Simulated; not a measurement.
**C5H15NSi: molecular dynamics**

The plan is to follow the molecule's vibrations and see whether its bonds hold. The start is relaxed first. Runs: 150 steps of 1 fs under a Nosé-Hoover thermostat at 100 K; 150 steps of 0.25 fs at constant energy, with velocities drawn for 300 K. SMILES of the start: CN(C)[Si](C)(C)C.

Method: RKS CAM-B3LYP-D4/STO-3G.

## Step 1: The system as given

Bond lengths (14 of 21 bonds, heavy atoms first): Si1–N2 1.820 Å, N2–C3 1.470 Å, N2–C7 1.470 Å, Si1–C11 1.870 Å, Si1–C15 1.869 Å, Si1–C19 1.869 Å, C3–H4 1.110 Å, C3–H5 1.110 Å, C3–H6 1.110 Å, C7–H8 1.110 Å, C7–H9 1.110 Å, C7–H10 1.110 Å, C11–H12 1.110 Å, C11–H13 1.110 Å. Angles (14 of 39 angles, heavy atoms first): Si1–N2–C3 120.0°, Si1–N2–C7 120.0°, C3–N2–C7 120.0°, N2–Si1–C11 109.4°, N2–Si1–C15 109.5°, N2–Si1–C19 109.5°, C11–Si1–C15 109.5°, C11–Si1–C19 109.5°, C15–Si1–C19 109.5°, N2–C3–H4 109.5°, N2–C3–H5 109.5°, N2–C3–H6 109.5°, N2–C7–H8 109.5°, N2–C7–H9 109.5°.

Its coordinates follow in the input file.

## Step 2: Relaxing the start

Input file input.yaml:

```yaml
crystal:
  periodic: [false, false, false]
  atoms:
    - { symbol: Si, position_ang: [0.0, 0.0, 0.0] }
    - { symbol: "N", position_ang: [0.0, 0.0, 1.82] }
    - { symbol: C, position_ang: [-1.2162, -0.3762, 2.555] }
    - { symbol: H, position_ang: [-1.8642, -0.9999, 1.9045] }
    - { symbol: H, position_ang: [-0.9378, -0.9533, 3.4614] }
    - { symbol: H, position_ang: [-1.7663, 0.5401, 2.8549] }
    - { symbol: C, position_ang: [1.2162, 0.3762, 2.555] }
    - { symbol: H, position_ang: [1.4641, -0.4163, 3.2916] }
    - { symbol: H, position_ang: [2.0585, 0.4943, 1.8418] }
    - { symbol: H, position_ang: [1.0457, 1.3351, 3.0874] }
    - { symbol: C, position_ang: [1.7634, 0.0, -0.6227] }
    - { symbol: H, position_ang: [2.1111, -1.0463, -0.7509] }
    - { symbol: H, position_ang: [1.8119, 0.5276, -1.5981] }
    - { symbol: H, position_ang: [2.4154, 0.5187, 0.1108] }
    - { symbol: C, position_ang: [-0.8808, 1.5259, -0.6227] }
    - { symbol: H, position_ang: [-1.9334, 1.2723, -0.8671] }
    - { symbol: H, position_ang: [-0.8624, 2.3106, 0.1622] }
    - { symbol: H, position_ang: [-0.3704, 1.9025, -1.5336] }
    - { symbol: C, position_ang: [-0.8808, -1.5259, -0.6227] }
    - { symbol: H, position_ang: [-1.3804, -2.0377, 0.2261] }
    - { symbol: H, position_ang: [-1.6409, -1.2332, -1.3768] }
    - { symbol: H, position_ang: [-0.1449, -2.2146, -1.0879] }
basis:
  gaussian: { orbitals: STO-3G }
hamiltonian:
  xc: cam_b3lyp
  dispersion: d4
relax:
  f_tol: 0.02
  max_steps: 40
output:
  orbitals: {}
```

On the command line:

```
$ dft run input.yaml --threads 1 --pin off --max-ram 2048MiB --backend cpu --events-out ev --progress --plain --runs-dir out
```

The program printed, cut to the lines that bear on the results:

```text
Warning: RAYON_NUM_THREADS=1 ignored (pool sized by the plan → 1); use --threads N
[...]
Functional definition: CAM-B3LYP
[...]
800 factors; integrals over basis functions are off by at most 1.1e-5 eV
357 factors; integrals over basis functions are off by at most 5.2e-7 eV
[...]
mean field -14619.07745306 eV, -537.2411872334 hartree, gradient 3.1e-5 eV, S^2 0.000000; 0 other end points of the search recorded, 0 dependent functions left out
[...]
reference -14619.07757653 eV, -537.2411917706 hartree; 33, 33 occupied and 21, 21 virtual orbitals, 800 factors
relax step   1: F+E_penalty+E_count = -14619.54658355 eV  Δ(F+E_penalty+E_count) = +0.000e0 eV  max|allowed force component| = 3.336e0 eV/Å  Δτ_max = 0.0000 Å  (21 SCF iters, accepted)
[...]
relax step   3: F+E_penalty+E_count = -14619.93456173 eV  Δ(F+E_penalty+E_count) = -6.653e-2 eV  max|allowed force component| = 2.614e-1 eV/Å  Δτ_max = 0.0891 Å  (23 SCF iters, accepted)
[...]
relax step   5: F+E_penalty+E_count = -14620.01121618 eV  Δ(F+E_penalty+E_count) = -1.858e-2 eV  max|allowed force component| = 4.679e-1 eV/Å  Δτ_max = 0.2000 Å  (24 SCF iters, accepted)
[...]
relax step   7: F+E_penalty+E_count = -14620.06936231 eV  Δ(F+E_penalty+E_count) = -4.971e-2 eV  max|allowed force component| = 8.667e-2 eV/Å  Δτ_max = 0.1661 Å  (23 SCF iters, accepted)
[...]
relax step   9: F+E_penalty+E_count = -14620.05366717 eV  Δ(F+E_penalty+E_count) = +2.432e-2 eV  max|allowed force component| = 7.646e-1 eV/Å  Δτ_max = 0.1952 Å  (24 SCF iters, rejected (line search))
[...]
relax step  10: F+E_penalty+E_count = -14620.08224602 eV  Δ(F+E_penalty+E_count) = -4.260e-3 eV  max|allowed force component| = 4.115e-2 eV/Å  Δτ_max = 0.0975 Å  (24 SCF iters, accepted)
[...]
relax step  11: F+E_penalty+E_count = -14620.08447721 eV  Δ(F+E_penalty+E_count) = -2.231e-3 eV  max|allowed force component| = 2.060e-1 eV/Å  Δτ_max = 0.0975 Å  (24 SCF iters, accepted)
[...]
805 factors; integrals over basis functions are off by at most 2.9e-5 eV
357 factors; integrals over basis functions are off by at most 5.2e-7 eV
mean field -14619.61015496 eV, -537.2607636673 hartree, gradient 1.4e-5 eV, S^2 0.000000; 0 other end points of the search recorded, 0 dependent functions left out
```

## Step 3: The output, continued: start relaxed

Output, continued, cut to the lines that bear on the results:

```text
[...]
reference -14619.61027871 eV, -537.2607682150 hartree; 33, 33 occupied and 21, 21 virtual orbitals, 805 factors
relax step  12: F+E_penalty+E_count = -14620.08704432 eV  Δ(F+E_penalty+E_count) = -2.567e-3 eV  max|allowed force component| = 1.108e-1 eV/Å  Δτ_max = 0.0372 Å  (24 SCF iters, accepted)
[...]
relax step  18: F+E_penalty+E_count = -14620.09387386 eV  Δ(F+E_penalty+E_count) = -1.194e-4 eV  max|allowed force component| = 3.405e-2 eV/Å  Δτ_max = 0.0546 Å  (24 SCF iters, accepted)
[...]
relax step  19: F+E_penalty+E_count = -14620.09395078 eV  Δ(F+E_penalty+E_count) = -7.692e-5 eV  max|allowed force component| = 8.779e-3 eV/Å  Δτ_max = 0.0133 Å  (19 SCF iters, accepted)
805 factors; integrals over basis functions are off by at most 3.6e-5 eV
357 factors; integrals over basis functions are off by at most 5.2e-7 eV
[...]
Atom 12 at     1.736077    -0.026602    -1.788575 Å, force     0.000374     0.000245    -0.000334 eV/Å
Atom 13 at     2.321381     0.864452    -0.384290 Å, force     0.000449    -0.000591    -0.000095 eV/Å
Atom 14 at    -0.798192     1.563944    -0.315233 Å, force     0.002649    -0.001984    -0.001034 eV/Å
Atom 15 at    -1.814006     1.578860     0.088941 Å, force    -0.001518    -0.000251     0.001192 eV/Å
Atom 16 at    -0.250721     2.398476     0.131201 Å, force     0.001181     0.001684     0.000724 eV/Å
Atom 17 at    -0.867709     1.751957    -1.390243 Å, force    -0.000599     0.000973    -0.002100 eV/Å
Atom 18 at    -0.944494    -1.448948    -0.752308 Å, force    -0.004124    -0.004457    -0.001710 eV/Å
Atom 19 at    -2.000369    -1.394433    -0.473712 Å, force     0.008779    -0.001399    -0.002814 eV/Å
Atom 20 at    -0.889757    -1.398149    -1.843579 Å, force    -0.001721    -0.001129     0.006549 eV/Å
Atom 21 at    -0.566946    -2.428220    -0.445308 Å, force    -0.002964     0.007791    -0.003098 eV/Å
Dipole moment:    -0.065867     0.131712    -0.057176 e Å
```

Run time: 1.8 min. Hardware: 1 thread of Intel Xeon Platinum 8488C (Sapphire Rapids), shared host; peak memory 0.2 GiB.

The steps of the relaxation:

```
step  energy from step 1 (eV)  largest force component (eV/Å)
   1                   0.0000                          3.3357
   2                  -0.3214                          0.8838
   3                  -0.3880                          0.2614
   4                  -0.4460                          0.2026
   5                  -0.4646                          0.4679
   6                  -0.4731                          1.2321
   7                  -0.5228                          0.0867
   8                  -0.5314                          0.0975
  9x                  -0.5071                          0.7646
  10                  -0.5357                          0.0412
  11                  -0.5379                          0.2060
  12                  -0.5405                          0.1108
  13                  -0.5434                          0.0395
  14                  -0.5440                          0.1997
  15                  -0.5462                          0.0640
  16                  -0.5467                          0.0145
  17                  -0.5472                          0.0136
  18                  -0.5473                          0.0341
  19                  -0.5474                          0.0088
```

Step 1 is the start. 1 step was tried and not accepted (9; marked x where the table lists them).

After: Bond lengths (14 of 21 bonds, heavy atoms first): Si1–N2 1.767 Å, N2–C3 1.488 Å, N2–C7 1.488 Å, Si1–C11 1.867 Å, Si1–C15 1.873 Å, Si1–C19 1.867 Å, C3–H4 1.100 Å, C3–H5 1.102 Å, C3–H6 1.109 Å, C7–H8 1.102 Å, C7–H9 1.100 Å, C7–H10 1.109 Å, C11–H12 1.093 Å, C11–H13 1.094 Å. Angles (14 of 39 angles, heavy atoms first): Si1–N2–C3 116.2°, Si1–N2–C7 116.3°, C3–N2–C7 110.2°, N2–Si1–C11 107.9°, N2–Si1–C15 112.2°, N2–Si1–C19 107.8°, C11–Si1–C15 109.2°, C11–Si1–C19 110.5°, C15–Si1–C19 109.2°, N2–C3–H4 109.8°, N2–C3–H5 109.7°, N2–C3–H6 113.8°, N2–C7–H8 109.7°, N2–C7–H9 109.8°.

## Step 4: Run 1

150 steps of 1 fs under a Nosé-Hoover thermostat at 100 K, from the relaxed start. H is given a mass of 10 u.

Input file input.yaml:

```yaml
crystal:
  periodic: [false, false, false]
  atoms:
    - { symbol: Si, position_ang: [0.050168, -0.071473, 0.020684] }
    - { symbol: "N", position_ang: [0.189916, -0.409143, 1.749339] }
    - { symbol: C, position_ang: [-1.087055, -0.622498, 2.482497] }
    - { symbol: H, position_ang: [-1.712825, -1.345298, 1.937982] }
    - { symbol: H, position_ang: [-0.877132, -1.037879, 3.481919] }
    - { symbol: H, position_ang: [-1.6801, 0.303607, 2.627618] }
    - { symbol: C, position_ang: [1.083434, 0.491698, 2.526321] }
    - { symbol: H, position_ang: [1.265305, 0.063091, 3.525652] }
    - { symbol: H, position_ang: [2.052944, 0.58629, 2.014903] }
    - { symbol: H, position_ang: [0.672643, 1.511408, 2.674077] }
    - { symbol: C, position_ang: [1.773324, -0.028706, -0.695558] }
    - { symbol: H, position_ang: [2.351911, -0.902533, -0.384126] }
    - { symbol: H, position_ang: [1.736077, -0.026602, -1.788575] }
    - { symbol: H, position_ang: [2.321381, 0.864452, -0.38429] }
    - { symbol: C, position_ang: [-0.798192, 1.563944, -0.315233] }
    - { symbol: H, position_ang: [-1.814006, 1.57886, 0.088941] }
    - { symbol: H, position_ang: [-0.250721, 2.398476, 0.131201] }
    - { symbol: H, position_ang: [-0.867709, 1.751957, -1.390243] }
    - { symbol: C, position_ang: [-0.944494, -1.448948, -0.752308] }
    - { symbol: H, position_ang: [-2.000369, -1.394433, -0.473712] }
    - { symbol: H, position_ang: [-0.889757, -1.398149, -1.843579] }
    - { symbol: H, position_ang: [-0.566946, -2.42822, -0.445308] }
basis:
  gaussian: { orbitals: STO-3G }
hamiltonian:
  xc: cam_b3lyp
  dispersion: d4
md:
  timestep: 1.0
  n_steps: 150
  ensemble: nvt_nose_hoover
  temperature: 100.0
  initial_velocities: maxwell_boltzmann
  seed: 284915
  masses: [{ species: H, mass: 10.0 }]
```

On the command line:

```
$ dft run input.yaml --threads 1 --pin off --max-ram 2048MiB --backend cpu --events-out ev --progress --plain --runs-dir out
```

The program printed, cut to the lines that bear on the results:

```text
Warning: RAYON_NUM_THREADS=1 ignored (pool sized by the plan → 1); use --threads N
[...]
[... 1 set-up line as earlier in the session ...]
[...]
798 factors; integrals over basis functions are off by at most 1.6e-5 eV
357 factors; integrals over basis functions are off by at most 5.2e-7 eV
[...]
mean field -14619.61678676 eV, -537.2610073813 hartree, gradient 9.0e-6 eV, S^2 0.000000; 0 other end points of the search recorded, 0 dependent functions left out
[...]
reference -14619.61691024 eV, -537.2610119189 hartree; 33, 33 occupied and 21, 21 virtual orbitals, 798 factors
md step     0: t =     0.00 fs  T =   100.0 K  F+E_penalty+E_count = -14620.09396288 eV  E_kin = 0.258520 eV  conserved = -14619.83544288 eV  (22 SCF iters)
[...]
md step    18: t =    18.00 fs  T =    52.1 K  F+E_penalty+E_count = -14619.96722464 eV  E_kin = 0.134768 eV  conserved = -14619.83399284 eV  (20 SCF iters)
[...]
md step    36: t =    36.00 fs  T =    44.7 K  F+E_penalty+E_count = -14619.94110217 eV  E_kin = 0.115518 eV  conserved = -14619.83346191 eV  (20 SCF iters)
[...]
md step    54: t =    54.00 fs  T =    52.7 K  F+E_penalty+E_count = -14619.95202331 eV  E_kin = 0.136294 eV  conserved = -14619.83410603 eV  (19 SCF iters)
[...]
md step    71: t =    71.00 fs  T =    50.3 K  F+E_penalty+E_count = -14619.93392666 eV  E_kin = 0.130096 eV  conserved = -14619.83400953 eV  (20 SCF iters)
md step    72: t =    72.00 fs  T =    61.1 K  F+E_penalty+E_count = -14619.96119719 eV  E_kin = 0.157865 eV  conserved = -14619.83441532 eV  (21 SCF iters)
```

## Step 5: The output, continued: dynamics from the start

Output, continued, cut to the lines that bear on the results:

```text
md step    73: t =    73.00 fs  T =    69.3 K  F+E_penalty+E_count = -14619.98171524 eV  E_kin = 0.179215 eV  conserved = -14619.83464637 eV  (20 SCF iters)
[...]
md step    92: t =    92.00 fs  T =    58.7 K  F+E_penalty+E_count = -14619.93492527 eV  E_kin = 0.151713 eV  conserved = -14619.83412857 eV  (23 SCF iters)
[...]
md step   111: t =   111.00 fs  T =    71.1 K  F+E_penalty+E_count = -14619.94965378 eV  E_kin = 0.183828 eV  conserved = -14619.83391879 eV  (21 SCF iters)
[...]
md step   130: t =   130.00 fs  T =    55.6 K  F+E_penalty+E_count = -14619.89473459 eV  E_kin = 0.143780 eV  conserved = -14619.83335210 eV  (19 SCF iters)
[...]
md step   149: t =   149.00 fs  T =    68.6 K  F+E_penalty+E_count = -14619.91564117 eV  E_kin = 0.177440 eV  conserved = -14619.83370327 eV  (20 SCF iters)
[...]
Atom 12 at     1.721134    -0.190933    -1.774111 Å, force     0.039819     0.174745    -0.711273 eV/Å
Atom 13 at     2.183530     0.989111    -0.526978 Å, force     0.264208     0.404945    -0.196153 eV/Å
Atom 14 at    -0.872574     1.559642    -0.254899 Å, force     0.123581    -0.252136     0.108132 eV/Å
Atom 15 at    -1.961650     1.433773    -0.135815 Å, force     0.379153     0.104543     0.012097 eV/Å
Atom 16 at    -0.533989     2.357453     0.429806 Å, force    -0.138169    -0.443506    -0.129242 eV/Å
Atom 17 at    -0.687854     1.927234    -1.268550 Å, force    -0.086252    -0.033707    -0.064924 eV/Å
Atom 18 at    -0.903745    -1.470427    -0.789279 Å, force    -0.893497    -0.266802     0.300768 eV/Å
Atom 19 at    -1.992690    -1.308728    -0.714740 Å, force     0.369522    -0.012000    -0.019159 eV/Å
Atom 20 at    -0.674832    -1.576325    -1.847900 Å, force     0.160741     0.061870    -0.188529 eV/Å
Atom 21 at    -0.700911    -2.432524    -0.307145 Å, force     0.118435     0.070329    -0.030634 eV/Å
Dipole moment:    -0.059532     0.126160    -0.057478 e Å
```

Wall time 17 min (1 thread of Intel Xeon Platinum 8488C (Sapphire Rapids), shared host); peak memory 0.2 GiB.

## Step 6: What the atoms did

One step in 8; energies are changes from step 0:

```
time (fs)  T (K)  potential energy change (meV/atom)  conserved energy change (meV/atom)
      0.0    100                                 0.0                                0.00
      8.0     47                                 6.3                                0.07
     16.0     42                                 6.9                                0.09
     24.0     51                                 6.0                                0.07
     32.0     69                                 4.0                                0.03
     40.0     58                                 5.4                                0.05
     48.0     49                                 6.7                                0.08
     56.0     40                                 8.0                                0.10
     64.0     61                                 5.8                                0.04
     72.0     61                                 6.0                                0.05
     80.0     65                                 6.0                                0.08
     88.0     44                                 8.9                                0.10
     96.0     64                                 6.8                                0.07
    104.0     62                                 7.4                                0.07
    112.0     74                                 6.2                                0.06
    120.0     57                                 8.6                                0.09
    128.0     59                                 8.5                                0.09
    136.0     77                                 6.8                                0.07
    144.0     68                                 8.0                                0.09
    150.0     69                                 8.1                                0.08
```

time (fs), T (K) and a bar:
```
      0.0        100 ##############################
      7.0         42 
     13.0         52 #####
     20.0         65 ############
     26.0         43 #
     33.0         64 ###########
     39.0         52 #####
     46.0         47 ###
     52.0         65 ############
     59.0         52 #####
     65.0         50 ####
     72.0         61 ##########
     78.0         65 ############
     85.0         60 #########
     91.0         53 ######
     98.0         59 #########
    104.0         62 ##########
    111.0         71 ###############
    117.0         58 ########
    124.0         70 ###############
    130.0         56 #######
    137.0         78 ###################
    143.0         70 ##############
    150.0         69 ##############
```

Maxima of the velocity power spectrum (cm⁻¹, relative height; resolution about 440 cm⁻¹): 610 (69), 1610 (88).

(Part 1 of 2 ends here.)
